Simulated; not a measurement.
# Cd: one candidate structure, part 2 of 2

Aim: relax Cd from this start, C type (R-3m, No. 166), and see where it ends.

DFT PBE, scalar-relativistic, plane waves, PAW. The steps go on from the part before.

## (4) The relaxation

Input file input.yaml:

```yaml
crystal:
  lattice:
    - [1.4945561178, 0.8628823769, 12.3966718242]
    - [-1.4945561178, 0.8628823769, 12.3966718242]
    - [0.0, -1.7257647538, 12.3966718242]
  atoms:
    - { symbol: Cd, position: [0.0433153603, 0.0433153603, 0.0433153603] }
    - { symbol: Cd, position: [0.9566846397, 0.9566846397, 0.9566846397] }
    - { symbol: Cd, position: [0.2077718431, 0.2077718431, 0.2077718431] }
    - { symbol: Cd, position: [0.7922281569, 0.7922281569, 0.7922281569] }
basis:
  ecutwfc: 420
kpoints:
  mp_grid: { grid: [18, 18, 18] }
hamiltonian:
  xc: pbe
scf:
  occupations: { method: gaussian, width: 0.1 }
output:
  forces: true
  stress: true
  eigenvalues: true
relax:
  adjacent_minimum: "off"
  f_tol: 0.01
  max_steps: 80
  cell: { stress_tol: 0.05 }
```

Standard output:

```text
Warning: RAYON_NUM_THREADS=4 ignored (pool sized by the plan → 4); use --threads N
basis.fft_grid_basis auto: the FFT boxes are laid along the combinations [[1, 0, -1], [0, 1, -1], [0, 0, 1]] of the cell's own vectors, 2.989, 2.989 and 12.516 Å long. The dense box has 20×20×90 points. Along the cell's own vectors, as sized, it would have 90×90×90, 20.25 times as many. Of the 12 symmetry operations that the crystal satisfies within crystal.symmetry.tolerance (time reversal apart; of a slab, those that keep its plane) the dense box along the cell's own vectors carries 12, and the one as laid loses 8 of those. basis.fft_grid_basis: typed keeps the cell's own vectors: state it where this run's energies or levels are differenced outside the engine with another run's, or held beside a run that keeps those vectors.
Engine: dft, x86_64-unknown-linux-gnu
Pseudopotentials: kind: paw
Pseudopotential: Cd, paw, valence charge 20, recommended cutoff 420 eV (normal), Cd.paw
Functional definition: PBE
  parameter kappa = 0.804
  parameter beta = 0.06672455060314922
  exchange = pbe_x(kappa = kappa, mu = beta*pi^2/3)
  correlation = pbe_c(beta = beta)
Crystal: 4 atoms, lattice volume = 95.922 Å³
Basis set: ecut = 420 eV, 1817 PW (Γ), FFT grids on a1−a3, a2−a3, a3, exchange–correlation on 40×40×180 points (8 copies of the dense FFT grid, shifted against one another)
Bands: 48, of which v1, the nominal top of the filled ones, is band 40 counted from 1 (39 counted from 0)
Symmetry: 12 space group operations
Space group: R-3m (ITA 166), of the structure as read, at distance tolerance 4.6e-5 Å
k-points: 580 of 5832
Non-local potential: Cd, projectors of the file, l = 0: 3, l = 1: 2, l = 2: 2, l = 3: 1
PAW form: soft (Blöchl's): semilocal exchange-correlation on the pseudo side does not see the compensation charge
PAW one-centre angular grid: Cd, 590 points (default); XC on 64 Gauss nodes
Initial density: superposition of atomic densities (neutral atoms: chi_scale 0, normalization atom), corrected by the library's trained network
Initial wavefunctions: pseudopotential atomic-orbital guess
Functional: x = pbe(κ = 0.804, μ = 0.2195149727645171), c = pbe(β = 0.06672455060314922)
SCF iter   1: F=—  HF=-33017.709469 eV  |F-HF|=—  |Δ(HF+E_count)|=         —  Δρ=1.33e-3  dr2=2.64e-3  ethr=1.77e-3  ⟨swp⟩=6.4  Hψ=96604  notcnv=0  defer=313
preconditioner: auto → Kerker (q_TF=auto, 2.647 Å⁻¹)  [metal: Δε(μ)=0.006 eV  Ē_g=12.831 eV  σ=0.100 eV  W_gap=0.03  n_scr=34 (ndim 8)  ℏωp=26.3 eV  f_vac=0.000  D(μ)=1.46/eV (n_scr^D=6)]
SCF iter   2: F=—  HF=-33017.710099 eV  |F-HF|=—  |Δ(HF+E_count)|=   6.31e-4  Δρ=8.43e-4  dr2=1.24e-3  ethr=3.30e-6  ⟨swp⟩=2.1  Hψ=43596  notcnv=0  defer=376
SCF iter   3: F=—  HF=-33017.709934 eV  |F-HF|=—  |Δ(HF+E_count)|=   1.66e-4  Δρ=2.67e-4  dr2=1.18e-4  ethr=1.55e-6  ⟨swp⟩=2.0  Hψ=28178  notcnv=0  defer=376
SCF iter   4: F=—  HF=-33017.709908 eV  |F-HF|=—  |Δ(HF+E_count)|=   2.52e-5  Δρ=7.10e-5  dr2=4.66e-6  ethr=1.48e-7  ⟨swp⟩=2.9  Hψ=45518  notcnv=0  defer=376
SCF iter   5: F=—  HF=-33017.709935 eV  |F-HF|=—  |Δ(HF+E_count)|=   2.67e-5  Δρ=1.58e-5  dr2=2.30e-7  ethr=5.83e-9  ⟨swp⟩=2.0  Hψ=40550  notcnv=0  defer=376
SCF iter   6: F=-33017.709935 eV  HF=-33017.709935 eV  |F-HF|=2.22e-8  |Δ(HF+E_count)|=   9.23e-8  Δρ=4.37e-6  dr2=4.11e-8  ethr=1.25e-10  ⟨swp⟩=8.7  Hψ=106824  notcnv=0
SCF 1 converged in 6 iterations: F = -33017.709935 eV  dr2 = 4.11e-8
relax step   1: F+E_penalty+E_count = -33017.70993515 eV  Δ(F+E_penalty+E_count) = +0.000e0 eV  max|allowed force component| = 9.614e-2 eV/Å  Δτ_max = 0.0000 Å  P = +0.020 GPa  Ω = 95.922 Å³  (6 SCF iters, dr2 threshold 1.00e-7 eV, accepted)
Crystal: 4 atoms, lattice volume = 95.412 Å³
Basis set: ecut = 420 eV, 1799 PW (Γ), FFT grids on a1−a3, a2−a3, a3, exchange–correlation on 40×40×180 points (8 copies of the dense FFT grid, shifted against one another)
Initial density: handed on by an earlier stage of this run
Initial wavefunctions: those handed on with the density
iter 1 solved again at ethr=3.24e-6 eV; its pass at ethr=3.10e-3 eV (dr2=2.59e-3 eV) is discarded
SCF iter   1: F=—  HF=-33017.731464 eV  |F-HF|=—  |Δ(HF+E_count)|=         —  Δρ=1.56e-3  dr2=2.52e-3  ethr=3.24e-6  ⟨swp⟩=2.1  Hψ=128946  notcnv=0
preconditioner: auto → Kerker (q_TF=auto, 2.649 Å⁻¹)  [metal: Δε(μ)=0.008 eV  Ē_g=12.822 eV  σ=0.100 eV  W_gap=0.05  n_scr=34 (ndim 8)  ℏωp=26.3 eV  f_vac=0.000  D(μ)=1.34/eV (n_scr^D=6)]
SCF iter   2: F=—  HF=-33017.731518 eV  |F-HF|=—  |Δ(HF+E_count)|=   5.34e-5  Δρ=9.52e-4  dr2=1.09e-3  ethr=3.15e-6  ⟨swp⟩=1.0  Hψ=27840  notcnv=0
SCF iter   3: F=—  HF=-33017.731600 eV  |F-HF|=—  |Δ(HF+E_count)|=   8.27e-5  Δρ=1.74e-4  dr2=2.88e-5  ethr=1.36e-6  ⟨swp⟩=2.6  Hψ=40886  notcnv=0
SCF iter   4: F=—  HF=-33017.731629 eV  |F-HF|=—  |Δ(HF+E_count)|=   2.85e-5  Δρ=5.89e-5  dr2=3.70e-6  ethr=3.60e-8  ⟨swp⟩=2.8  Hψ=44742  notcnv=0
SCF iter   5: F=—  HF=-33017.731628 eV  |F-HF|=—  |Δ(HF+E_count)|=   4.12e-7  Δρ=2.07e-5  dr2=5.91e-7  ethr=4.63e-9  ⟨swp⟩=2.0  Hψ=41161  notcnv=0
SCF iter   6: F=-33017.731628 eV  HF=-33017.731628 eV  |F-HF|=1.12e-8  |Δ(HF+E_count)|=   1.12e-8  Δρ=5.52e-6  dr2=4.68e-8  ethr=5.00e-10  ⟨swp⟩=5.4  Hψ=89715  notcnv=0
SCF 2 converged in 6 iterations: F = -33017.731628 eV  dr2 = 4.68e-8
relax step   2: F+E_penalty+E_count = -33017.73162833 eV  Δ(F+E_penalty+E_count) = -2.169e-2 eV  max|allowed force component| = 1.474e-2 eV/Å  Δτ_max = 0.0643 Å  P = -0.134 GPa  Ω = 95.412 Å³  energy of the carried Pulay correction = +1.915e-4 eV  (6 SCF iters, dr2 threshold 4.00e-7 eV, accepted)
Crystal: 4 atoms, lattice volume = 93.545 Å³
Basis set: ecut = 420 eV, 1815 PW (Γ), FFT grids on a1−a3, a2−a3, a3, exchange–correlation on 40×40×180 points (8 copies of the dense FFT grid, shifted against one another)
iter 1 solved again at ethr=7.32e-6 eV; its pass at ethr=3.10e-3 eV (dr2=5.86e-3 eV) is discarded
SCF iter   1: F=—  HF=-33017.740690 eV  |F-HF|=—  |Δ(HF+E_count)|=         —  Δρ=1.27e-3  dr2=5.80e-3  ethr=7.32e-6  ⟨swp⟩=2.7  Hψ=138921  notcnv=0
preconditioner: auto → Kerker (q_TF=auto, 2.658 Å⁻¹)  [metal: Δε(μ)=0.004 eV  Ē_g=12.865 eV  σ=0.100 eV  W_gap=0.02  n_scr=32 (ndim 8)  ℏωp=26.6 eV  f_vac=0.000  D(μ)=1.35/eV (n_scr^D=6)]
SCF iter   2: F=—  HF=-33017.740504 eV  |F-HF|=—  |Δ(HF+E_count)|=   1.86e-4  Δρ=8.32e-4  dr2=3.14e-3  ethr=7.25e-6  ⟨swp⟩=1.0  Hψ=27840  notcnv=0
SCF iter   3: F=—  HF=-33017.740284 eV  |F-HF|=—  |Δ(HF+E_count)|=   2.20e-4  Δρ=2.17e-4  dr2=2.74e-4  ethr=3.92e-6  ⟨swp⟩=1.0  Hψ=27842  notcnv=0
SCF iter   4: F=—  HF=-33017.740269 eV  |F-HF|=—  |Δ(HF+E_count)|=   1.53e-5  Δρ=1.20e-4  dr2=3.19e-5  ethr=3.43e-7  ⟨swp⟩=1.0  Hψ=27843  notcnv=0
SCF iter   5: F=—  HF=-33017.740269 eV  |F-HF|=—  |Δ(HF+E_count)|=   3.87e-8  Δρ=4.67e-5  dr2=7.37e-6  ethr=3.98e-8  ⟨swp⟩=2.5  Hψ=39592  notcnv=0
SCF iter   6: F=—  HF=-33017.740269 eV  |F-HF|=—  |Δ(HF+E_count)|=   3.27e-8  Δρ=1.29e-5  dr2=5.27e-7  ethr=9.21e-9  ⟨swp⟩=1.0  Hψ=27848  notcnv=0
SCF iter   7: F=-33017.740269 eV  HF=-33017.740269 eV  |F-HF|=1.85e-8  |Δ(HF+E_count)|=   2.38e-8  Δρ=3.65e-6  dr2=2.91e-8  ethr=5.00e-10  ⟨swp⟩=5.3  Hψ=87611  notcnv=0
SCF 3 converged in 7 iterations: F = -33017.740269 eV  dr2 = 2.91e-8
relax step   3: F+E_penalty+E_count = -33017.74026850 eV  Δ(F+E_penalty+E_count) = -8.640e-3 eV  max|allowed force component| = 3.139e-2 eV/Å  Δτ_max = 0.0264 Å  P = +0.281 GPa  Ω = 93.545 Å³  energy of the carried Pulay correction = +9.070e-4 eV  (7 SCF iters, dr2 threshold 4.00e-7 eV, accepted)
Crystal: 4 atoms, lattice volume = 94.252 Å³
iter 1 solved again at ethr=4.79e-7 eV; its pass at ethr=3.10e-3 eV (dr2=3.84e-4 eV) is discarded
SCF iter   1: F=—  HF=-33017.741440 eV  |F-HF|=—  |Δ(HF+E_count)|=         —  Δρ=7.13e-4  dr2=4.38e-4  ethr=4.79e-7  ⟨swp⟩=2.9  Hψ=125672  notcnv=0
preconditioner: auto → Kerker (q_TF=auto, 2.655 Å⁻¹)  [metal: Δε(μ)=0.001 eV  Ē_g=12.830 eV  σ=0.100 eV  W_gap=0.01  n_scr=32 (ndim 8)  ℏωp=26.5 eV  f_vac=0.000  D(μ)=1.38/eV (n_scr^D=6)]
SCF iter   2: F=—  HF=-33017.741405 eV  |F-HF|=—  |Δ(HF+E_count)|=   3.52e-5  Δρ=3.95e-4  dr2=1.50e-4  ethr=4.79e-7  ⟨swp⟩=1.2  Hψ=29705  notcnv=0
SCF iter   3: F=—  HF=-33017.741435 eV  |F-HF|=—  |Δ(HF+E_count)|=   3.00e-5  Δρ=9.92e-5  dr2=1.15e-5  ethr=1.87e-7  ⟨swp⟩=2.0  Hψ=41833  notcnv=0
SCF iter   4: F=—  HF=-33017.741436 eV  |F-HF|=—  |Δ(HF+E_count)|=   1.30e-6  Δρ=3.12e-5  dr2=8.79e-7  ethr=1.43e-8  ⟨swp⟩=2.0  Hψ=40132  notcnv=0
SCF iter   5: F=-33017.741436 eV  HF=-33017.741436 eV  |F-HF|=2.73e-8  |Δ(HF+E_count)|=   2.79e-8  Δρ=6.93e-6  dr2=7.62e-8  ethr=2.78e-10  ⟨swp⟩=5.7  Hψ=100132  notcnv=0
SCF 4 converged in 5 iterations: F = -33017.741436 eV  dr2 = 7.62e-8
relax step   4: F+E_penalty+E_count = -33017.74143589 eV  Δ(F+E_penalty+E_count) = -1.167e-3 eV  max|allowed force component| = 8.547e-3 eV/Å  Δτ_max = 0.0215 Å  P = -0.037 GPa  Ω = 94.252 Å³  energy of the carried Pulay correction = +6.335e-4 eV  (5 SCF iters, dr2 threshold 2.22e-7 eV, accepted)
Crystal: 4 atoms, lattice volume = 94.167 Å³
iter 1 solved again at ethr=1.21e-8 eV; its pass at ethr=3.10e-3 eV (dr2=9.66e-6 eV) is discarded
SCF iter   1: F=—  HF=-33017.741502 eV  |F-HF|=—  |Δ(HF+E_count)|=         —  Δρ=7.97e-5  dr2=9.26e-6  ethr=1.21e-8  ⟨swp⟩=3.1  Hψ=125801  notcnv=0
preconditioner: auto → Kerker (q_TF=auto, 2.655 Å⁻¹)  [metal: Δε(μ)=0.006 eV  Ē_g=12.825 eV  σ=0.100 eV  W_gap=0.04  n_scr=32 (ndim 8)  ℏωp=26.5 eV  f_vac=0.000  D(μ)=1.39/eV (n_scr^D=6)]
SCF iter   2: F=—  HF=-33017.741522 eV  |F-HF|=—  |Δ(HF+E_count)|=   1.98e-5  Δρ=4.95e-5  dr2=5.61e-6  ethr=1.16e-8  ⟨swp⟩=1.0  Hψ=27840  notcnv=0
SCF iter   3: F=—  HF=-33017.741536 eV  |F-HF|=—  |Δ(HF+E_count)|=   1.45e-5  Δρ=1.57e-5  dr2=6.00e-7  ethr=7.02e-9  ⟨swp⟩=1.1  Hψ=27884  notcnv=0
SCF iter   4: F=—  HF=-33017.741536 eV  |F-HF|=—  |Δ(HF+E_count)|=   6.81e-8  Δρ=8.33e-6  dr2=1.28e-7  ethr=7.50e-10  ⟨swp⟩=2.2  Hψ=44905  notcnv=0
SCF iter   5: F=—  HF=-33017.741536 eV  |F-HF|=—  |Δ(HF+E_count)|=   1.41e-9  Δρ=2.26e-6  dr2=1.52e-8  ethr=1.60e-10  ⟨swp⟩=1.1  Hψ=27927  notcnv=0
SCF iter   6: F=-33017.741536 eV  HF=-33017.741536 eV  |F-HF|=8.15e-10  |Δ(HF+E_count)|=  1.46e-10  Δρ=8.11e-7  dr2=1.19e-9  ethr=1.05e-11  ⟨swp⟩=4.0  Hψ=79363  notcnv=0
SCF 5 converged in 6 iterations: F = -33017.741536 eV  dr2 = 1.19e-9
relax step   5: F+E_penalty+E_count = -33017.74153591 eV  Δ(F+E_penalty+E_count) = -1.000e-4 eV  max|allowed force component| = 1.938e-4 eV/Å  Δτ_max = 0.0040 Å  P = -0.009 GPa  Ω = 94.167 Å³  energy of the carried Pulay correction = +6.662e-4 eV  (6 SCF iters, dr2 threshold 8.43e-9 eV, accepted)
Basis set: ecut = 420 eV, 1815 PW (Γ), FFT grids on a1−a3, a2−a3, a3, exchange–correlation on 48×48×160 points (8 copies of the dense FFT grid, shifted against one another)
Initial wavefunctions: pseudopotential atomic-orbital guess (no wavefunctions were taken with the density)
iter 1 solved again at ethr=5.23e-9 eV; its pass at ethr=3.10e-3 eV (dr2=4.19e-6 eV) is discarded
SCF iter   1: F=—  HF=-33017.740841 eV  |F-HF|=—  |Δ(HF+E_count)|=         —  Δρ=1.07e-4  dr2=1.65e-6  ethr=5.23e-9  ⟨swp⟩=3.5  Hψ=169549  notcnv=0
preconditioner: auto → Kerker (q_TF=auto, 2.655 Å⁻¹)  [metal: Δε(μ)=0.006 eV  Ē_g=12.826 eV  σ=0.100 eV  W_gap=0.04  n_scr=32 (ndim 8)  ℏωp=26.5 eV  f_vac=0.000  D(μ)=1.39/eV (n_scr^D=6)]
SCF iter   2: F=—  HF=-33017.740843 eV  |F-HF|=—  |Δ(HF+E_count)|=   1.66e-6  Δρ=5.60e-5  dr2=4.63e-7  ethr=2.06e-9  ⟨swp⟩=2.1  Hψ=48373  notcnv=0
SCF iter   3: F=—  HF=-33017.740844 eV  |F-HF|=—  |Δ(HF+E_count)|=   9.15e-7  Δρ=7.01e-6  dr2=7.82e-9  ethr=5.78e-10  ⟨swp⟩=2.0  Hψ=40594  notcnv=0
SCF iter   4: F=—  HF=-33017.740844 eV  |F-HF|=—  |Δ(HF+E_count)|=   1.53e-8  Δρ=9.08e-7  dr2=3.91e-10  ethr=9.77e-12  ⟨swp⟩=2.0  Hψ=49018  notcnv=0
SCF iter   5: F=-33017.740844 eV  HF=-33017.740844 eV  |F-HF|=1.46e-11  |Δ(HF+E_count)|=  3.71e-10  Δρ=1.23e-7  dr2=3.41e-11  ethr=1.00e-12  ⟨swp⟩=4.9  Hψ=96946  notcnv=0
SCF 6 converged in 5 iterations: F = -33017.740844 eV  dr2 = 3.41e-11
relax step   6: F+E_penalty+E_count = -33017.74084384 eV  Δ(F+E_penalty+E_count) = +6.921e-4 eV  max|allowed force component| = 2.178e-4 eV/Å  Δτ_max = 0.0000 Å  P = -0.015 GPa  Ω = 94.167 Å³  stress off target by 1.79e-2 GPa  SCF on the basis re-selected at this cell (its energy is not comparable with the rows above)  (5 SCF iters)
basis re-selected at this cell: Δ(F+E_penalty+E_count) = +6.921e-4 eV, ΔP = -0.006 GPa vs the last step (what re-selecting the basis moved, of the pressure what is left beyond the Pulay correction that the steps carried, after the strain that the cell walked since its last selection, with what the two solves' SCF thresholds leave and, on support functions, any second-order correction that the steps lacked; it is no measure of the basis error at this ecutwfc). The dense FFT grid was sized anew with the basis: this SCF ran on 24×24×80 points, the steps before it on 20×20×90, so part of this shift can come from that change (see relax.cell in the input reference). This SCF's stress stands 1.79e-2 GPa from its target on what of the cell is left free (relax.cell.stress_tol is 5.00e-2 GPa) and its largest allowed force component is 2.18e-4 eV/Å (relax.f_tol is 1.00e-2 eV/Å): within both
SCF converged after 5 iterations
Free energy (F): -33017.740844 eV
Harris-Foulkes:  -33017.740844 eV  (|F-HF|=1.46e-11)
Internal energy: -33017.733895 eV  (E = F + TS)
E sigma→0 (E₀):  -33017.737370 eV
Entropy (-TS):   -0.006948 eV (-1.737 meV/atom)
Fermi energy:    13.064616 eV
--- Per-component energies (eV) ---
  E_band       = -1691.839546
  E_kinetic    = 2018.308078
  E_local      = -12488.982505  (includes V_loc(G=0)·N_el)
  E_nonlocal   = 128.141052
  E_hartree    = 5846.034845
  E_xc         = -707.808879
  E_vxc        = -887.694956  (∫ρ·V_xc dr)
  E_paw        = -16328.398517  (= ΣΔE_a)
  E_vpaw       = -2153.681174  (= ΣTr[D̂ρ^β])
  E_aug_tail   = 0.000054  (compensation charges beyond the density's cutoff)
  E_ewald      = -11485.028023
  E_smearing   = -0.006948  (= −TS)
  E_closure    = -0.000000  (closes the sum)
  Σ components = -33017.740844   (vs F -33017.740844, Δ=0.00e0)
--- Forces (eV/Å), atoms counted from 1 ---
  atom   1  Cd    -0.00000000     0.00000000    -0.00021783
  atom   2  Cd     0.00000000    -0.00000000     0.00021783
  atom   3  Cd    -0.00000000     0.00000000     0.00013216
  atom   4  Cd     0.00000000    -0.00000000    -0.00013216
  max |Σ_I F_I| component: 9.25e-18 eV/Å
--- Stress (GPa, compression-positive) ---
       -0.012987      -0.000000       0.000000
       -0.000000      -0.012987       0.000000
        0.000000       0.000000      -0.017936
  P = ⅓ Tr σ = -0.0146 GPa (-0.146 kbar)
--- Band table (eV; the first three rows and the last of 580) ---
  k-point 0: bands = ["-89.8928", "-89.8924", "-89.7963", "-89.7960", "-50.9496", "-50.9420", "-50.9199", "-50.9199", "-50.9191", "-50.9191", "-50.8563", "-50.8496", "-50.8217", "-50.8217", "-50.8213", "-50.8213", "3.5011", "3.5604", "3.6709", "3.7424", "4.0051", "4.0051", "4.0264", "4.0264", "4.1131", "4.1131", "4.1308", "4.1308", "4.5151", "4.5151", "4.5890", "4.5890", "4.6876", "4.6876", "4.7446", "4.7446", "4.7905", "6.0284", "6.3354", "9.7786", "10.4074", "15.9946", "16.3531", "22.3617", "26.2839", "26.7934", "26.8635", "27.5393"]
  k-point 1: bands = ["-89.8927", "-89.8923", "-89.7963", "-89.7960", "-50.9494", "-50.9419", "-50.9212", "-50.9203", "-50.9203", "-50.9194", "-50.8561", "-50.8495", "-50.8230", "-50.8226", "-50.8221", "-50.8216", "3.5299", "3.5874", "3.6950", "3.7726", "3.9944", "4.0158", "4.0303", "4.0512", "4.1018", "4.1205", "4.1381", "4.1555", "4.4898", "4.5078", "4.5529", "4.5839", "4.6503", "4.6867", "4.7131", "4.7418", "4.8631", "6.1027", "6.4205", "9.8136", "10.5280", "16.0322", "16.4660", "22.4506", "25.9700", "26.2907", "26.3141", "26.7887"]
  k-point 2: bands = ["-89.8924", "-89.8920", "-89.7960", "-89.7957", "-50.9489", "-50.9417", "-50.9247", "-50.9239", "-50.9212", "-50.9203", "-50.8558", "-50.8491", "-50.8266", "-50.8261", "-50.8230", "-50.8226", "3.6022", "3.6547", "3.7519", "3.8446", "3.9688", "3.9926", "4.0718", "4.1029", "4.1036", "4.1232", "4.2108", "4.2273", "4.4173", "4.4691", "4.4880", "4.5528", "4.5694", "4.6381", "4.6837", "4.7336", "5.0800", "6.3166", "6.6700", "9.9341", "10.8683", "16.1698", "16.7747", "22.7088", "24.0328", "24.5336", "25.7391", "25.8730"]
  k-point 579: bands = ["-89.8928", "-89.8924", "-89.7963", "-89.7960", "-50.9496", "-50.9420", "-50.9199", "-50.9199", "-50.9191", "-50.9191", "-50.8563", "-50.8496", "-50.8218", "-50.8218", "-50.8213", "-50.8213", "3.4886", "3.6078", "3.6249", "3.7544", "4.0054", "4.0054", "4.0265", "4.0265", "4.1117", "4.1117", "4.1316", "4.1316", "4.5056", "4.5056", "4.6205", "4.6205", "4.6572", "4.6572", "4.7529", "4.7529", "4.9753", "5.3311", "7.6471", "8.0022", "12.7299", "13.0882", "19.4460", "20.0797", "26.7341", "27.1470", "27.1516", "27.3017"]
--- Relaxed structure (5 steps of the walk, 5 accepted, 1 SCFs on fresh bases) ---
  F+E_penalty+E_count = -33017.74084384 eV   max|allowed force component| = 2.178e-4 eV/Å   (the final SCF, on the basis selected at the relaxed cell)
  cell:  # Å, volume = 94.1671 Å³
    - [1.5165857452678004, 0.875601188279512, 11.818830948120947]
    - [-1.5165857452678004, 0.875601188279512, 11.818830948120947]
    - [-4.053579756051253e-32, -1.7512023765590292, 11.818830948120947]
  atoms:
    - { symbol: Cd, position: [0.04518341271913669, 0.04518341271913669, 0.045183412719136694] }
    - { symbol: Cd, position: [0.954816587280863, 0.954816587280863, 0.9548165872808633] }
    - { symbol: Cd, position: [0.20689321439233152, 0.20689321439233152, 0.20689321439233158] }
    - { symbol: Cd, position: [0.7931067856076683, 0.7931067856076683, 0.7931067856076685] }
```

Run time: 79 s. Hardware: 4 threads of an x86-64 CPU, shared host; peak memory 1.8 GiB.

The steps of the relaxation:

| step | energy from step 1 (eV/cell) | largest force component (eV/Å) | pressure (GPa) | volume (Å³) |
| --- | --- | --- | --- | --- |
| 1 | 0.0000 | 0.0961 | 0.02 | 95.92 |
| 2 | -0.0217 | 0.0147 | -0.13 | 95.41 |
| 3 | -0.0303 | 0.0314 | 0.28 | 93.54 |
| 4 | -0.0315 | 0.0085 | -0.04 | 94.25 |
| 5 | -0.0316 | 0.0002 | -0.01 | 94.17 |
| 6 | -0.0309 | 0.0002 | -0.01 | 94.17 |

Step 1 is the start. Step 6 repeats the geometry before it on a plane-wave basis chosen anew for that cell, so its energy need not be comparable with the rows above.

Lengths and angles in the start's conventional setting:

|  | before | after | change |
| --- | --- | --- | --- |
| a (Å) | 2.989 | 3.033 | +1.5 % |
| b (Å) | 2.989 | 3.033 | +1.5 % |
| c (Å) | 37.190 | 35.456 | -4.7 % |
| volume (Å³/atom) | 23.98 | 23.54 | -1.8 % |
| shortest distance (Å) | 2.989 | 3.033 | +1.5 % |
| space group (0.01 Å) | R-3m | R-3m | same |

Forces and stress were held to the start's 12 operations: a distortion of lower symmetry was not tested.

## (5) Results

What follows sums up all 2 parts. Changes of volume or cell count from the first structure of part 1.

```
           quantity                                                                        value
cell (conventional)  a = 3.033 Å, b = 3.033 Å, c = 35.456 Å, α = 90.00°, β = 90.00°, γ = 120.00°
        space group                                                               R-3m (No. 166)
             volume                                                                23.54 Å³/atom
    gap on the mesh                                                                 none (metal)
```

What this shows: The space group stayed R-3m, and from the first guess the volume went from 25.10 to 23.54 Å³/atom.
